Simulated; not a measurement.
# MnRh: the cost of one run

Program: an electronic-structure code. Level of theory: DFT PBEsol, scalar-relativistic, plane waves, PAW. These are calculated values, not measurements.

3 further runs of the same task are left out: 3 set aside as unsound or not needed. Runs told in other sessions of the task aren't counted.

### Step 1. The starting structure

It takes space group Pm-3m (No. 221, cubic). Conventional cell: a = 2.988 Å, b = 2.988 Å, c = 2.988 Å, α = 90.00°, β = 90.00°, γ = 90.00°. Mn (site symmetry m-3m) is surrounded by 8 Rh at 2.59 Å. Around Rh (site symmetry m-3m) lie 8 Mn at 2.59 Å.

As a file:

```
CELL_PARAMETERS angstrom
2.98784 0.00000 0.00000
0.00000 2.98784 0.00000
0.00000 0.00000 2.98784
ATOMIC_POSITIONS crystal
Mn 0.00000 0.00000 0.00000
Rh 0.50000 0.50000 0.50000
```

It is the result of an earlier relaxation at this level (volume 13.34 Å³/atom; gap on the mesh: none (metal), site moments up to 3.4 μB).

### Step 2. The cell under 5 GPa

At a set pressure the run lowers the enthalpy E + PV, so the energy alone may rise along the way.

File input.yaml:

```yaml
crystal:
  lattice:
    - [2.9878354407, 0.0, 0.0]
    - [0.0, 2.9878354407, 0.0]
    - [0.0, 0.0, 2.9878354407]
  atoms:
    - { symbol: Mn, position: [0.0, 0.0, 0.0], spin: 3.69 }
    - { symbol: Rh, position: [0.5, 0.5, 0.5], spin: 0.63 }
basis:
  ecutwfc: 420
kpoints:
  mp_grid: { grid: [14, 14, 14] }
hamiltonian:
  xc: pbesol
scf:
  occupations: { method: gaussian, width: 0.2 }
output:
  forces: true
  stress: true
  eigenvalues: true
  populations: true
magnetization:
  spin_polarized: true
relax:
  adjacent_minimum: "off"
  f_tol: 0.001
  max_steps: 60
  cell: { stress_tol: 0.02, p_target: 5.0 }
```

The run is started by

```
$ dft run input.yaml --threads 1 --pin off --max-ram 3072MiB --backend cpu --events-out ev --progress --plain --runs-dir out
```

What time and memory should one allow on 1 thread of Arm Neoverse V2, shared host?

About 44 s, with a peak of 0.41 GiB.
